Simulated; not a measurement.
# AgPb: a trial structure relaxed, part 3 of 3

Aim: relax AgPb from this start, CoSn type (P6/mmm, No. 191), and see where it ends.

DFT PBE, scalar-relativistic, plane waves, PAW.

**4. Full relaxation**

File input.yaml:

```yaml
crystal:
  lattice:
    - [5.977014645, 0.0, 0.0]
    - [-2.9885073225, 5.1762465213, 0.0]
    - [0.0, 0.0, 5.2868919021]
  atoms:
    - { symbol: Ag, position: [0.5, 0.0, 0.0] }
    - { symbol: Ag, position: [0.5, 0.5, 0.0] }
    - { symbol: Ag, position: [0.0, 0.5, 0.0] }
    - { symbol: Pb, position: [0.0, 0.0, 0.0] }
    - { symbol: Pb, position: [0.3333333333, 0.6666666667, 0.5] }
    - { symbol: Pb, position: [0.6666666667, 0.3333333333, 0.5] }
basis:
  ecutwfc: 420
kpoints:
  mp_grid: { grid: [6, 6, 8] }
hamiltonian:
  xc: pbe
scf:
  occupations: { method: gaussian, width: 0.1 }
output:
  forces: true
  stress: true
  eigenvalues: true
relax:
  adjacent_minimum: "off"
  f_tol: 0.01
  max_steps: 80
  cell: { stress_tol: 0.05 }
```

Started as:

```bash
dft run input.yaml --threads 1 --pin off --max-ram 2560MiB --backend cpu --events-out ev --progress --plain --runs-dir out
```

Log:

```text
Warning: RAYON_NUM_THREADS=1 ignored (pool sized by the plan → 1); use --threads N
Engine: dft, aarch64-unknown-linux-gnu
Pseudopotentials: kind: paw
Pseudopotential: Ag, paw, valence charge 19, recommended cutoff 420 eV (normal), Ag.paw
Pseudopotential: Pb, paw, valence charge 14, recommended cutoff 420 eV (normal), Pb.paw
Functional definition: PBE
  parameter kappa = 0.804
  parameter beta = 0.06672455060314922
  exchange = pbe_x(kappa = kappa, mu = beta*pi^2/3)
  correlation = pbe_c(beta = beta)
Crystal: 6 atoms, lattice volume = 163.569 Å³
Basis set: ecut = 420 eV, 3185 PW (Γ), exchange–correlation on 80×80×72 points (8 copies of the dense FFT grid, shifted against one another)
Bands: 60, of which v1, the nominal top of the filled ones, is band 50 counted from 1 (49 counted from 0)
Symmetry: 24 space group operations
Space group: P6/mmm (ITA 191), of the structure as read, at distance tolerance 5.5e-5 Å
k-points: 35 of 288
Non-local potential: Ag, projectors of the file, l = 0: 3, l = 1: 2, l = 2: 2, l = 3: 1
Non-local potential: Pb, projectors of the file, l = 0: 2, l = 1: 2, l = 2: 2, l = 3: 2
PAW form: soft (Blöchl's): semilocal exchange-correlation on the pseudo side does not see the compensation charge
PAW one-centre angular grid: Ag, 590 points (default); XC on 64 Gauss nodes
PAW one-centre angular grid: Pb, 590 points (default); XC on 64 Gauss nodes
Initial density: superposition of atomic densities (neutral atoms: chi_scale 0, normalization atom), corrected by the library's trained network
Initial wavefunctions: pseudopotential atomic-orbital guess
Functional: x = pbe(κ = 0.804, μ = 0.2195149727645171), c = pbe(β = 0.06672455060314922)
SCF iter   1: F=—  HF=-58490.111844 eV  |F-HF|=—  |Δ(HF+E_count)|=         —  Δρ=1.96e-3  dr2=1.36e-2  ethr=1.77e-3  ⟨swp⟩=8.2  Hψ=8520  notcnv=0  defer=14
preconditioner: auto → LDOS  [metal: Δε(μ)=0.010 eV  Ē_g=13.249 eV  σ=0.100 eV  W_gap=0.05  n_scr=46 (ndim 8)  ℏωp=25.1 eV  f_vac=0.062  D(μ)=2.86/eV (n_scr^D=20)  β→1.0]
SCF iter   2: F=—  HF=-58490.112070 eV  |F-HF|=—  |Δ(HF+E_count)|=   2.26e-4  Δρ=1.74e-3  dr2=4.40e-3  ethr=1.37e-5  ⟨swp⟩=2.2  Hψ=3837  notcnv=0  defer=21
SCF iter   3: F=—  HF=-58490.111624 eV  |F-HF|=—  |Δ(HF+E_count)|=   4.46e-4  Δρ=1.02e-3  dr2=1.48e-3  ethr=4.45e-6  ⟨swp⟩=2.0  Hψ=3716  notcnv=0  defer=21
SCF iter   4: F=—  HF=-58490.111291 eV  |F-HF|=—  |Δ(HF+E_count)|=   3.33e-4  Δρ=3.58e-4  dr2=2.22e-4  ethr=1.50e-6  ⟨swp⟩=2.0  Hψ=2505  notcnv=0  defer=21
SCF iter   5: F=—  HF=-58490.111241 eV  |F-HF|=—  |Δ(HF+E_count)|=   4.96e-5  Δρ=9.25e-5  dr2=1.60e-5  ethr=2.24e-7  ⟨swp⟩=2.2  Hψ=2996  notcnv=0  defer=21
SCF iter   6: F=—  HF=-58490.111208 eV  |F-HF|=—  |Δ(HF+E_count)|=   3.28e-5  Δρ=1.33e-5  dr2=3.30e-7  ethr=1.62e-8  ⟨swp⟩=2.0  Hψ=2777  notcnv=0  defer=21
SCF iter   7: F=-58490.111208 eV  HF=-58490.111208 eV  |F-HF|=5.81e-9  |Δ(HF+E_count)|=   1.22e-7  Δρ=1.52e-6  dr2=3.69e-9  ethr=1.01e-10  ⟨swp⟩=11.4  Hψ=10119  notcnv=0
SCF 1 converged in 7 iterations: F = -58490.111208 eV  dr2 = 3.69e-9
relax step   1: F+E_penalty+E_count = -58490.11120846 eV  Δ(F+E_penalty+E_count) = +0.000e0 eV  max|allowed force component| = 1.480e-16 eV/Å  Δτ_max = 0.0000 Å  P = -0.404 GPa  Ω = 163.569 Å³  (7 SCF iters, dr2 threshold 1.00e-7 eV, accepted)
Crystal: 6 atoms, lattice volume = 161.741 Å³
Basis set: ecut = 420 eV, 3149 PW (Γ), exchange–correlation on 80×80×72 points (8 copies of the dense FFT grid, shifted against one another)
Initial density: handed on by an earlier stage of this run
Initial wavefunctions: those handed on with the density
iter 1 solved again at ethr=9.76e-7 eV; its pass at ethr=3.10e-3 eV (dr2=9.66e-4 eV) is discarded
SCF iter   1: F=—  HF=-58490.116411 eV  |F-HF|=—  |Δ(HF+E_count)|=         —  Δρ=5.70e-4  dr2=7.16e-4  ethr=9.76e-7  ⟨swp⟩=2.9  Hψ=10876  notcnv=0
preconditioner: auto → LDOS  [metal: Δε(μ)=0.034 eV  Ē_g=13.305 eV  σ=0.100 eV  W_gap=0.19  n_scr=46 (ndim 8)  ℏωp=25.3 eV  f_vac=0.058  D(μ)=3.07/eV (n_scr^D=20)  β→1.0]
SCF iter   2: F=—  HF=-58490.116385 eV  |F-HF|=—  |Δ(HF+E_count)|=   2.67e-5  Δρ=6.38e-4  dr2=5.19e-4  ethr=7.24e-7  ⟨swp⟩=2.0  Hψ=3773  notcnv=0
SCF iter   3: F=—  HF=-58490.116233 eV  |F-HF|=—  |Δ(HF+E_count)|=   1.51e-4  Δρ=1.19e-4  dr2=2.39e-5  ethr=5.25e-7  ⟨swp⟩=2.0  Hψ=3699  notcnv=0
SCF iter   4: F=-58490.116229 eV  HF=-58490.116229 eV  |F-HF|=9.28e-9  |Δ(HF+E_count)|=   4.17e-6  Δρ=1.59e-5  dr2=3.76e-7  ethr=6.06e-10  ⟨swp⟩=6.9  Hψ=10188  notcnv=0
SCF 2 converged in 4 iterations: F = -58490.116229 eV  dr2 = 3.76e-7
relax step   2: F+E_penalty+E_count = -58490.11622931 eV  Δ(F+E_penalty+E_count) = -5.021e-3 eV  max|allowed force component| = 2.961e-16 eV/Å  Δτ_max = 0.0000 Å  P = +0.070 GPa  Ω = 161.741 Å³  energy of the carried Pulay correction = +3.836e-4 eV  (4 SCF iters, dr2 threshold 6.00e-7 eV, accepted)
Crystal: 6 atoms, lattice volume = 161.433 Å³
Basis set: ecut = 420 eV, 3137 PW (Γ), exchange–correlation on 80×80×72 points (8 copies of the dense FFT grid, shifted against one another)
iter 1 solved again at ethr=9.11e-8 eV; its pass at ethr=3.10e-3 eV (dr2=9.02e-5 eV) is discarded
SCF iter   1: F=—  HF=-58490.118018 eV  |F-HF|=—  |Δ(HF+E_count)|=         —  Δρ=2.38e-4  dr2=8.37e-5  ethr=9.11e-8  ⟨swp⟩=2.5  Hψ=11006  notcnv=0
preconditioner: auto → LDOS  [metal: Δε(μ)=0.060 eV  Ē_g=13.314 eV  σ=0.100 eV  W_gap=0.31  n_scr=46 (ndim 8)  ℏωp=25.3 eV  f_vac=0.058  D(μ)=2.99/eV (n_scr^D=20)  β→1.0]
SCF iter   2: F=—  HF=-58490.118016 eV  |F-HF|=—  |Δ(HF+E_count)|=   2.36e-6  Δρ=1.11e-4  dr2=1.93e-5  ethr=8.45e-8  ⟨swp⟩=2.0  Hψ=3414  notcnv=0
SCF iter   3: F=—  HF=-58490.118015 eV  |F-HF|=—  |Δ(HF+E_count)|=   7.80e-7  Δρ=8.15e-5  dr2=8.42e-6  ethr=1.94e-8  ⟨swp⟩=2.0  Hψ=3774  notcnv=0
SCF iter   4: F=—  HF=-58490.118012 eV  |F-HF|=—  |Δ(HF+E_count)|=   2.54e-6  Δρ=1.43e-5  dr2=3.15e-7  ethr=8.50e-9  ⟨swp⟩=2.0  Hψ=3543  notcnv=0
SCF iter   5: F=-58490.118012 eV  HF=-58490.118012 eV  |F-HF|=5.81e-9  |Δ(HF+E_count)|=   8.92e-8  Δρ=2.94e-6  dr2=2.70e-8  ethr=1.40e-10  ⟨swp⟩=7.3  Hψ=8743  notcnv=0
SCF 3 converged in 5 iterations: F = -58490.118012 eV  dr2 = 2.70e-8
relax step   3: F+E_penalty+E_count = -58490.11801239 eV  Δ(F+E_penalty+E_count) = -1.783e-3 eV  max|allowed force component| = 1.480e-16 eV/Å  Δτ_max = 0.0000 Å  P = +0.115 GPa  Ω = 161.433 Å³  energy of the carried Pulay correction = +4.468e-4 eV  (5 SCF iters, dr2 threshold 1.39e-7 eV, accepted)
Crystal: 6 atoms, lattice volume = 161.734 Å³
Basis set: ecut = 420 eV, 3143 PW (Γ), exchange–correlation on 80×80×72 points (8 copies of the dense FFT grid, shifted against one another)
iter 1 solved again at ethr=1.32e-7 eV; its pass at ethr=3.10e-3 eV (dr2=1.31e-4 eV) is discarded
SCF iter   1: F=—  HF=-58490.118390 eV  |F-HF|=—  |Δ(HF+E_count)|=         —  Δρ=1.80e-4  dr2=5.70e-5  ethr=1.32e-7  ⟨swp⟩=3.0  Hψ=10492  notcnv=0
preconditioner: auto → LDOS  [metal: Δε(μ)=0.059 eV  Ē_g=13.307 eV  σ=0.100 eV  W_gap=0.31  n_scr=46 (ndim 8)  ℏωp=25.3 eV  f_vac=0.058  D(μ)=2.95/eV (n_scr^D=20)  β→1.0]
SCF iter   2: F=—  HF=-58490.118381 eV  |F-HF|=—  |Δ(HF+E_count)|=   8.62e-6  Δρ=1.44e-4  dr2=2.99e-5  ethr=5.76e-8  ⟨swp⟩=2.1  Hψ=3717  notcnv=0
SCF iter   3: F=—  HF=-58490.118375 eV  |F-HF|=—  |Δ(HF+E_count)|=   5.73e-6  Δρ=6.15e-5  dr2=5.56e-6  ethr=3.02e-8  ⟨swp⟩=2.0  Hψ=3752  notcnv=0
SCF iter   4: F=—  HF=-58490.118374 eV  |F-HF|=—  |Δ(HF+E_count)|=   1.18e-6  Δρ=1.33e-5  dr2=3.02e-7  ethr=5.61e-9  ⟨swp⟩=2.0  Hψ=2658  notcnv=0
SCF iter   5: F=-58490.118374 eV  HF=-58490.118374 eV  |F-HF|=1.65e-8  |Δ(HF+E_count)|=   5.20e-8  Δρ=3.50e-6  dr2=2.67e-8  ethr=7.95e-11  ⟨swp⟩=7.4  Hψ=8574  notcnv=0
SCF 4 converged in 5 iterations: F = -58490.118374 eV  dr2 = 2.67e-8
relax step   4: F+E_penalty+E_count = -58490.11837398 eV  Δ(F+E_penalty+E_count) = -3.616e-4 eV  max|allowed force component| = 2.467e-17 eV/Å  Δτ_max = 0.0000 Å  P = +0.002 GPa  Ω = 161.734 Å³  energy of the carried Pulay correction = +3.814e-4 eV  (5 SCF iters, dr2 threshold 7.87e-8 eV, accepted)
Basis set: ecut = 420 eV, 3143 PW (Γ), exchange–correlation on 90×90×72 points (8 copies of the dense FFT grid, shifted against one another)
Initial wavefunctions: pseudopotential atomic-orbital guess (no wavefunctions were taken with the density)
iter 1 solved again at ethr=9.98e-8 eV; its pass at ethr=3.10e-3 eV (dr2=9.88e-5 eV) is discarded
SCF iter   1: F=—  HF=-58490.117858 eV  |F-HF|=—  |Δ(HF+E_count)|=         —  Δρ=3.59e-5  dr2=3.65e-7  ethr=9.98e-8  ⟨swp⟩=3.9  Hψ=14291  notcnv=0
preconditioner: auto → LDOS  [metal: Δε(μ)=0.059 eV  Ē_g=13.306 eV  σ=0.100 eV  W_gap=0.31  n_scr=46 (ndim 8)  ℏωp=25.3 eV  f_vac=0.060  D(μ)=2.95/eV (n_scr^D=20)  β→1.0]
SCF iter   2: F=—  HF=-58490.117977 eV  |F-HF|=—  |Δ(HF+E_count)|=   1.18e-4  Δρ=1.36e-5  dr2=2.05e-7  ethr=3.69e-10  ⟨swp⟩=2.0  Hψ=3840  notcnv=0
SCF iter   3: F=—  HF=-58490.117977 eV  |F-HF|=—  |Δ(HF+E_count)|=   6.15e-8  Δρ=5.48e-6  dr2=3.85e-8  ethr=2.07e-10  ⟨swp⟩=2.0  Hψ=3828  notcnv=0
SCF iter   4: F=—  HF=-58490.117977 eV  |F-HF|=—  |Δ(HF+E_count)|=   5.16e-9  Δρ=1.19e-6  dr2=1.77e-9  ethr=3.89e-11  ⟨swp⟩=2.0  Hψ=2646  notcnv=0
SCF iter   5: F=—  HF=-58490.117977 eV  |F-HF|=—  |Δ(HF+E_count)|=  1.67e-10  Δρ=2.36e-7  dr2=9.40e-11  ethr=1.79e-12  ⟨swp⟩=3.0  Hψ=4257  notcnv=0
SCF iter   6: F=-58490.117977 eV  HF=-58490.117977 eV  |F-HF|=2.18e-11  |Δ(HF+E_count)|=  7.28e-12  Δρ=4.98e-8  dr2=6.16e-12  ethr=1.00e-12  ⟨swp⟩=6.9  Hψ=7949  notcnv=0
SCF 5 converged in 6 iterations: F = -58490.117977 eV  dr2 = 6.16e-12
relax step   5: F+E_penalty+E_count = -58490.11797684 eV  Δ(F+E_penalty+E_count) = +3.971e-4 eV  max|allowed force component| = 5.551e-17 eV/Å  Δτ_max = 0.0000 Å  P = +0.003 GPa  Ω = 161.734 Å³  stress off target by 3.87e-3 GPa  SCF on the basis re-selected at this cell (its energy is not comparable with the rows above)  (6 SCF iters)
basis re-selected at this cell: Δ(F+E_penalty+E_count) = +3.971e-4 eV, ΔP = +0.000 GPa vs the last step (what re-selecting the basis moved, of the pressure what is left beyond the Pulay correction that the steps carried, after the strain that the cell walked since its last selection, with what the two solves' SCF thresholds leave and, on support functions, any second-order correction that the steps lacked; it is no measure of the basis error at this ecutwfc). The dense FFT grid was sized anew with the basis: this SCF ran on 45×45×36 points, the steps before it on 40×40×36, so part of this shift can come from that change (see relax.cell in the input reference). This SCF's stress stands 3.87e-3 GPa from its target on what of the cell is left free (relax.cell.stress_tol is 5.00e-2 GPa) and its largest allowed force component is 5.55e-17 eV/Å (relax.f_tol is 1.00e-2 eV/Å): within both
SCF converged after 6 iterations
Free energy (F): -58490.117977 eV
Harris-Foulkes:  -58490.117977 eV  (|F-HF|=2.18e-11)
Internal energy: -58490.103248 eV  (E = F + TS)
E sigma→0 (E₀):  -58490.110613 eV
Entropy (-TS):   -0.014729 eV (-2.455 meV/atom)
Fermi energy:    11.183033 eV
--- Per-component energies (eV) ---
  E_band       = -1162.758281
  E_kinetic    = 2447.449956
  E_local      = -13334.192079  (includes V_loc(G=0)·N_el)
  E_nonlocal   = 1289.383650
  E_hartree    = 5888.622380
  E_xc         = -1214.275582
  E_vxc        = -1098.744304  (∫ρ·V_xc dr)
  E_paw        = -42925.773858  (= ΣΔE_a)
  E_vpaw       = -2243.901356  (= ΣTr[D̂ρ^β])
  E_aug_tail   = 0.001058  (compensation charges beyond the density's cutoff)
  E_ewald      = -10641.318774
  E_smearing   = -0.014729  (= −TS)
  E_closure    = 0.000000  (closes the sum)
  Σ components = -58490.117977   (vs F -58490.117977, Δ=0.00e0)
--- Forces (eV/Å), atoms counted from 1 ---
  atom   1  Ag     0.00000000     0.00000000     0.00000000
  atom   2  Ag    -0.00000000     0.00000000     0.00000000
  atom   3  Ag     0.00000000     0.00000000     0.00000000
  atom   4  Pb     0.00000000    -0.00000000     0.00000000
  atom   5  Pb     0.00000000     0.00000000     0.00000000
  atom   6  Pb     0.00000000    -0.00000000     0.00000000
  max |Σ_I F_I| component: 1.11e-16 eV/Å
--- Stress (GPa, compression-positive) ---
        0.003874       0.000000       0.000000
        0.000000       0.003874       0.000000
        0.000000       0.000000       0.000188
  P = ⅓ Tr σ = 0.0026 GPa (0.026 kbar)
--- Band table (eV; the first three rows and the last of 35) ---
  k-point 0: bands = ["-81.0201", "-81.0152", "-81.0152", "-44.5316", "-44.5274", "-44.5274", "-44.4971", "-44.4956", "-44.4902", "-44.4902", "-44.4622", "-44.4622", "-5.8507", "-5.7980", "-5.7980", "-5.7876", "-5.7876", "-5.7015", "-5.6670", "-5.6670", "-5.6657", "-5.6657", "-5.5980", "-5.5980", "-5.5850", "-5.5740", "-5.5740", "0.8605", "2.5303", "4.1857", "5.3871", "5.5115", "5.7791", "5.7791", "6.3617", "6.3617", "6.4657", "6.4657", "6.9964", "7.0687", "7.0687", "7.1065", "7.1065", "7.5701", "7.7905", "8.8375", "9.3794", "9.3794", "10.2572", "10.2572", "11.2853", "13.2899", "13.4481", "14.4501", "14.4501", "14.7969", "16.1046", "16.1046", "16.1111", "16.2263"]
  k-point 1: bands = ["-81.0201", "-81.0152", "-81.0152", "-44.5316", "-44.5274", "-44.5274", "-44.4971", "-44.4956", "-44.4902", "-44.4902", "-44.4622", "-44.4622", "-5.8500", "-5.7981", "-5.7981", "-5.7884", "-5.7884", "-5.6997", "-5.6683", "-5.6683", "-5.6648", "-5.6648", "-5.5978", "-5.5978", "-5.5855", "-5.5736", "-5.5736", "0.9344", "2.5011", "4.0489", "5.3509", "5.7696", "5.7834", "5.7834", "6.3418", "6.3418", "6.5175", "6.5175", "6.9952", "7.0735", "7.0735", "7.1013", "7.1013", "7.2361", "7.7905", "8.8472", "9.4481", "9.4481", "10.2103", "10.2103", "11.6698", "12.5295", "13.1399", "14.2748", "14.2748", "14.9302", "14.9302", "15.7958", "16.7217", "17.6199"]
  k-point 2: bands = ["-81.0201", "-81.0152", "-81.0152", "-44.5316", "-44.5274", "-44.5274", "-44.4971", "-44.4955", "-44.4902", "-44.4902", "-44.4622", "-44.4622", "-5.8482", "-5.7984", "-5.7984", "-5.7906", "-5.7906", "-5.6953", "-5.6697", "-5.6697", "-5.6644", "-5.6644", "-5.5972", "-5.5972", "-5.5868", "-5.5727", "-5.5727", "1.1463", "2.3980", "3.8175", "5.2323", "5.7918", "5.7918", "6.2950", "6.2950", "6.3481", "6.6505", "6.6505", "6.6649", "6.9924", "7.0903", "7.0903", "7.0914", "7.0914", "7.7905", "8.8932", "9.6216", "9.6216", "10.0769", "10.0769", "11.2872", "11.6704", "13.8782", "13.8782", "13.9052", "13.9996", "13.9996", "17.2543", "18.0511", "19.1889"]
  k-point 34: bands = ["-81.0177", "-81.0177", "-81.0152", "-44.5215", "-44.5146", "-44.5146", "-44.4939", "-44.4939", "-44.4937", "-44.4937", "-44.4902", "-44.4683", "-5.8370", "-5.7953", "-5.7953", "-5.7745", "-5.7745", "-5.7347", "-5.6900", "-5.6900", "-5.6861", "-5.6367", "-5.6367", "-5.5878", "-5.5671", "-5.5671", "-5.4998", "2.5530", "2.6142", "2.6142", "5.8813", "5.8813", "6.0055", "6.0055", "6.0266", "6.0866", "6.4980", "6.4980", "6.6697", "6.6697", "6.8352", "6.8869", "6.9549", "6.9549", "7.2073", "7.2073", "7.2471", "8.8962", "12.3163", "12.3163", "12.4379", "12.9179", "12.9888", "12.9888", "16.3027", "17.9903", "17.9903", "18.5673", "18.5673", "18.5684"]
--- Relaxed structure (4 steps of the walk, 4 accepted, 1 SCFs on fresh bases) ---
  F+E_penalty+E_count = -58490.11797684 eV   max|allowed force component| = 5.551e-17 eV/Å   (the final SCF, on the basis selected at the relaxed cell)
  cell:  # Å, volume = 161.7337 Å³
    - [5.99692932320481, 1.7540568248144296e-35, 0.0]
    - [-2.998464661602405, 5.193493138595186, 0.0]
    - [0.0, 0.0, 5.192923485211606]
  atoms:
    - { symbol: Ag, position: [0.5, 4.728399161257203e-35, 0.0] }
    - { symbol: Ag, position: [0.5, 0.49999999999999994, 0.0] }
    - { symbol: Ag, position: [-2.7755575615628914e-17, 0.49999999999999994, 0.0] }
    - { symbol: Pb, position: [3.243197044502802e-35, 7.82898877519635e-35, 0.0] }
    - { symbol: Pb, position: [0.33333333333333326, 0.6666666666666666, 0.49999999999999994] }
    - { symbol: Pb, position: [0.6666666666666666, 0.3333333333333333, 0.49999999999999994] }
```

It took 95 s on 1 thread of Arm Neoverse V2, shared host; peak memory 0.56 GiB.

Step by step:

```
step  E - E(step 1) (eV/cell)  largest force component (eV/Å)  pressure (GPa)  volume (Å³)
   1                   0.0000                          0.0000           -0.40       163.57
   2                  -0.0050                          0.0000            0.07       161.74
   3                  -0.0068                          0.0000            0.11       161.43
   4                  -0.0072                          0.0000            0.00       161.73
   5                  -0.0068                          0.0000            0.00       161.73
```

Step 1 is the start. Step 5 repeats the geometry before it on a plane-wave basis chosen anew for that cell, so its energy need not be comparable with the rows above.

|  | before | after | change |
| --- | --- | --- | --- |
| a (Å) | 5.977 | 5.997 | +0.3 % |
| b (Å) | 5.977 | 5.997 | +0.3 % |
| c (Å) | 5.287 | 5.193 | -1.8 % |
| volume (Å³/atom) | 27.26 | 26.96 | -1.1 % |
| shortest distance (Å) | 2.989 | 2.998 | +0.3 % |
| space group (0.01 Å) | P6/mmm | P6/mmm | same |

The run keeps the 24 symmetry operations of the start, so it could not have lowered the symmetry.

**5. Results**

What follows sums up all 3 parts. Changes of volume or cell count from the first structure of part 1.

Formation energies count from the elements, computed with the same settings in runs not shown here.

```
                          quantity                                                                       value
                              cell  a = 5.997 Å, b = 5.997 Å, c = 5.193 Å, α = 90.00°, β = 90.00°, γ = 120.00°
                       space group                                                            P6/mmm (No. 191)
                            volume                                                               26.96 Å³/atom
                   gap on the mesh                                                                none (metal)
formation energy from the elements                                                              +0.130 eV/atom
```

What this shows: The space group stayed P6/mmm, and from the first guess the volume went from 24.05 to 26.96 Å³/atom. The formation energy of +0.13 eV/atom is positive, so the elements lie lower than this structure; another structure of the compound can lie lower. Spin-orbit coupling is left out for Pb.
